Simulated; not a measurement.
# WO: magnetic states, part 4 of 4

Aim, for WO: relax the cell, then find which magnetic order is lowest.

DFT PBE, scalar-relativistic, plane waves, PAW for the base; runs at other levels say so in their headings and inputs. The steps go on from the part before. Steps at another level of theory say so in their titles or inputs.

## 8. Magnetic start with U = 3 eV: large parallel starting moments

input.yaml reads:

```yaml
crystal:
  lattice:
    - [2.7746900319, 0.0, 0.0]
    - [-1.387345016, 2.4029520553, 0.0]
    - [0.0, 0.0, 6.5271213423]
  atoms:
    - { symbol: W, position: [0.0, 0.0, 0.0], spin: 2.5 }
    - { symbol: W, position: [0.0, 0.0, 0.5], spin: 2.5 }
    - { symbol: O, position: [0.3333333333, 0.6666666667, 0.25] }
    - { symbol: O, position: [0.6666666667, 0.3333333333, 0.75] }
basis:
  ecutwfc: 420
kpoints:
  mp_grid: { grid: [18, 18, 8] }
hamiltonian:
  xc: pbe
  hubbard: { sites: [{ species: W, l: d, u_eff: 3.0 }] }
scf:
  occupations: { method: gaussian, width: 0.05 }
output:
  forces: true
  stress: true
  eigenvalues: true
  populations: true
magnetization:
  spin_polarized: true
```

Run with:

```sh
$ dft run input.yaml --threads 1 --pin off --max-ram 2560MiB --backend cpu --events-out ev --progress --plain --runs-dir out
```

Standard output, shortened:

```text
Warning: RAYON_NUM_THREADS=1 ignored (pool sized by the plan → 1); use --threads N
W: projections on atomic orbitals take those of the free atom [Kr 4d10 4f14] 5s2 5p6 5d4 6s2, of charge +0.00 (hamiltonian.pseudopotentials.projection_atoms); the dataset's partial waves leave at most 6.5e-5 of an orbital's norm unspanned inside its sphere
O: projections on atomic orbitals take those of the free atom [He] 2s2 2p4, of charge +0.00 (hamiltonian.pseudopotentials.projection_atoms); the dataset's partial waves leave at most 1.9e-8 of an orbital's norm unspanned inside its sphere
[...]
Pseudopotentials: kind: paw
[...]
WARN: the starting moments were not kept: the SCF closed with an absolute magnetisation of 6.4e-6 μB, where they sum to 5 μB in size (2 sites). That is at most 0.1 of that sum. Measured as dr2_m measures the in/out step, that magnetisation stands 8.2e-12 eV from none, at or under the [...]
  atom   4  O      0.00000000     0.00000000     0.00000000
[...]
--- Stress (GPa, compression-positive) ---
        4.896775       0.000000       0.000000
        0.000000       4.896775       0.000000
        0.000000       0.000000     -10.632169
  P = ⅓ Tr σ = -0.2795 GPa (-2.795 kbar)
--- Band table (eV; the first three rows and the last of 370) ---
[... band rows left out ...]
[...]
Occupation matrices written to <dir>
--- Löwdin populations: 4 sites ---
  site symbol       q [e]    m [muB]
     0      W     13.2581    -0.0000
     1      W     13.2581    -0.0000
     2      O      6.6497     0.0000
     3      O      6.6497     0.0000
  spilling = 0.004611 (of n_electrons = 40.000000)
```

Wall time 3.5 min (1 thread of Intel Xeon Platinum 8488C (Sapphire Rapids), shared host); peak memory 2.2 GiB.

This run gives -5473.6414 eV/atom at zero smearing, pressure -0.28 GPa and no gap on the mesh. The moments have vanished. The log warns that the count of filled bands differs between k-points; that the starting moments were lost.

## 9. Start: no spin polarisation, with r2SCAN

input.yaml reads:

```yaml
crystal:
  lattice:
    - [2.7746900319, 0.0, 0.0]
    - [-1.387345016, 2.4029520553, 0.0]
    - [0.0, 0.0, 6.5271213423]
  atoms:
    - { symbol: W, position: [0.0, 0.0, 0.0] }
    - { symbol: W, position: [0.0, 0.0, 0.5] }
    - { symbol: O, position: [0.3333333333, 0.6666666667, 0.25] }
    - { symbol: O, position: [0.6666666667, 0.3333333333, 0.75] }
basis:
  ecutwfc: 500
kpoints:
  mp_grid: { grid: [18, 18, 8] }
hamiltonian:
  xc: r2scan
scf:
  occupations: { method: gaussian, width: 0.1 }
  lower_state_search: "off"
output:
  forces: true
  stress: true
  eigenvalues: true
```

Run with:

```sh
$ dft run input.yaml --threads 1 --pin off --max-ram 2560MiB --backend cpu --events-out ev --progress --plain --runs-dir out
```

Standard output, shortened:

```text
Warning: RAYON_NUM_THREADS=1 ignored (pool sized by the plan → 1); use --threads N
[...]
Pseudopotentials: kind: paw
Pseudopotential: W, paw, valence charge 14, recommended cutoff 500 eV (meta_gga), W.paw
Pseudopotential: O, paw, valence charge 6, recommended cutoff 500 eV (meta_gga), O.paw
Functional definition: r2SCAN
[...]
Crystal: 4 atoms, lattice volume = 43.519 Å³
[...]
  atom   1  W     -0.00000000     0.00000000     0.00000000
  atom   2  W      0.00000000     0.00000000     0.00000000
  atom   3  O     -0.00000000    -0.00000000     0.00000000
  atom   4  O      0.00000000     0.00000000     0.00000000
[...]
--- Stress (GPa, compression-positive) ---
       -7.231790       0.000000       0.000000
        0.000000      -7.231790       0.000000
        0.000000       0.000000      -9.949381
  P = ⅓ Tr σ = -8.1377 GPa (-81.377 kbar)
--- Band table (eV; the first three rows and the last of 185) ---
[... band rows left out ...]
[...]
```

It took 20 s on 1 thread of Intel Xeon Platinum 8488C (Sapphire Rapids), shared host; peak memory 0.64 GiB.

Result: -5482.1158 eV/atom at zero smearing, pressure -8.14 GPa and no gap on the mesh.

## 10. Magnetic start with r2SCAN: large parallel starting moments

input.yaml: that of step 9 with these lines changed.

```diff
@@ -6,4 +6,4 @@
   atoms:
-    - { symbol: W, position: [0.0, 0.0, 0.0] }
-    - { symbol: W, position: [0.0, 0.0, 0.5] }
+    - { symbol: W, position: [0.0, 0.0, 0.0], spin: 2.5 }
+    - { symbol: W, position: [0.0, 0.0, 0.5], spin: 2.5 }
     - { symbol: O, position: [0.3333333333, 0.6666666667, 0.25] }
@@ -23 +23,8 @@
   eigenvalues: true
+  populations: true
+  write_density: true
+  write_potential: true
+  elf: true
+  volumetric_format: npy
+magnetization:
+  spin_polarized: true
```

Run with:

```sh
$ dft run input.yaml --threads 1 --pin off --max-ram 2560MiB --backend cpu --events-out ev --progress --plain --runs-dir out
```

Standard output, shortened:

```text
Warning: RAYON_NUM_THREADS=1 ignored (pool sized by the plan → 1); use --threads N
[...]
Pseudopotentials: kind: paw
Pseudopotential: W, paw, valence charge 14, recommended cutoff 500 eV (meta_gga), W.paw
Pseudopotential: O, paw, valence charge 6, recommended cutoff 500 eV (meta_gga), O.paw
Functional definition: r2SCAN
[...]
Crystal: 4 atoms, lattice volume = 43.519 Å³
Basis set: ecut = 500 eV, 1079 PW (Γ), exchange–correlation on 96×96×192 points (64 copies of the dense FFT grid, shifted against one another)
[...]
WARN: the starting moments were not kept: the SCF closed with an absolute magnetisation of 5.3e-5 μB, where they sum to 5 μB in size (2 sites). That is at most 0.1 of that sum. Measured as dr2_m measures the in/out step, that magnetisation stands 3.7e-10 eV from none, at or under the [...]
  atom   3  O     -0.00000000    -0.00000000     0.00000000
  atom   4  O      0.00000000     0.00000000     0.00000000
[...]
--- Stress (GPa, compression-positive) ---
       -7.230615       0.000000       0.000000
        0.000000      -7.230615       0.000000
        0.000000       0.000000      -9.948827
  P = ⅓ Tr σ = -8.1367 GPa (-81.367 kbar)
--- Band table (eV; the first three rows and the last of 370) ---
[... band rows left out ...]
[...]
--- Löwdin populations: 4 sites ---
  site symbol       q [e]    m [muB]
     0      W     13.2406     0.0000
     1      W     13.2406     0.0000
     2      O      6.6687    -0.0000
     3      O      6.6687    -0.0000
  spilling = 0.004536 (of n_electrons = 40.000000)
```

Wall time 1.7 min (1 thread of Intel Xeon Platinum 8488C (Sapphire Rapids), shared host); peak memory 0.78 GiB.

By site:

```tsv
atom	Löwdin electrons
W1	13.24
W2	13.24
O3	6.67
O4	6.67
```

The Löwdin counts miss 0.18 of the 40 electrons, which the atomic orbitals do not span, so they are no charges.

Density in a lattice plane of the grid's cell (edges 2.77 and 6.53 Å, at 0.000 of the third edge), which holds W.

Ten even steps from '0' (0.16 e/Å³) to '9' (5.20 e/Å³):
```
9962000269
6420000024
1000000000
0000000000
0000010000
0000000000
1000000000
6420000024
9962000269
7973000379
9962000269
6420000024
1000000000
0000000000
0000010000
0000000000
1000000000
6420000024
9962000269
6983000389
```
Columns run along the first of these edges and rows up along the second, over one cell in 10 and 20 even steps from the bottom left corner. Atoms in the plane (fractional): W at (0.00, 0.00), W at (0.00, 0.50).

ELF in the same plane.

Ten even steps from '0' (0.00) to '9' (0.77):
```
5785343587
9842222248
4311343113
1124777421
1136898631
1124777421
5311343113
9841222148
5785343587
0497454794
5785343587
9841222148
5311343113
1124777421
1136898631
1124777421
4311343113
9842222248
5785343587
0397555793
```
Columns run along the first of these edges and rows up along the second, over one cell in 10 and 20 even steps from the bottom left corner. Atoms in the plane (fractional): W at (0.00, 0.00), W at (0.00, 0.50).

Both are smooth fields of the valence electrons: close to the nuclei they are not physical.

Outside the cores ELF peaks at 0.84 in the shell around O, 0.6 Å from O; 0.51 between the atoms, 1.6 Å from W.

Read-out: -5482.1158 eV/atom at zero smearing, pressure -8.14 GPa and no gap on the mesh. The moments have vanished. The log warns that the starting moments were lost; that the state wasn't tested for a lower one.

## 11. Which state is lowest with r2SCAN

All runs keep the base geometry. Energies are extrapolated to zero smearing. Site moments are spin moments in atom-centred spheres that scale with the neighbour distance.

```tsv
start	ends	energy above the lowest (meV/atom)	site moments (μB)	gap on the mesh (eV)	pressure (GPa)	CPU time
no spin	non-magnetic (imposed)	0.00	none	metal	-8.1	20 s
large parallel starting moments	non-magnetic	0.00	none over 0.05	metal	-8.1	1.7 min
```

## 12. What came out

This closing draws on all 4 parts. Changes of volume or cell count from the first structure of part 1.

| quantity | value |
| --- | --- |
| relaxed cell | a = 2.775 Å, b = 2.775 Å, c = 6.527 Å, α = 90.00°, β = 90.00°, γ = 120.00° |
| space group (0.01 Å) | P6_3/mmc (No. 194) |
| volume | 10.88 Å³/atom |
| formation energy (elements from runs with the same settings, not shown) | -0.35 eV/atom |
| magnetic state | non-magnetic from all starts in the table |
| large parallel starting moments with U = 3 eV | pressure -0.3 GPa, no gap on the mesh, moments lost |
| magnetic state with r2SCAN | non-magnetic from all starts in the table |

What this shows: The volume changed by +30 %, so the start was far from this level's equilibrium or the structure changed its character. The shape changed too: the edges of the input's cell moved by -5.0, -5.0, +44.2 %. All starts in the table end without moments: as far as tried, the cell is non-magnetic at this level. No start in the table with r2SCAN keeps a moment. Spin-orbit coupling is left out for W. A spin-polarised run here lost its starting moments, which speaks against magnetism, though one start doesn't rule it out.
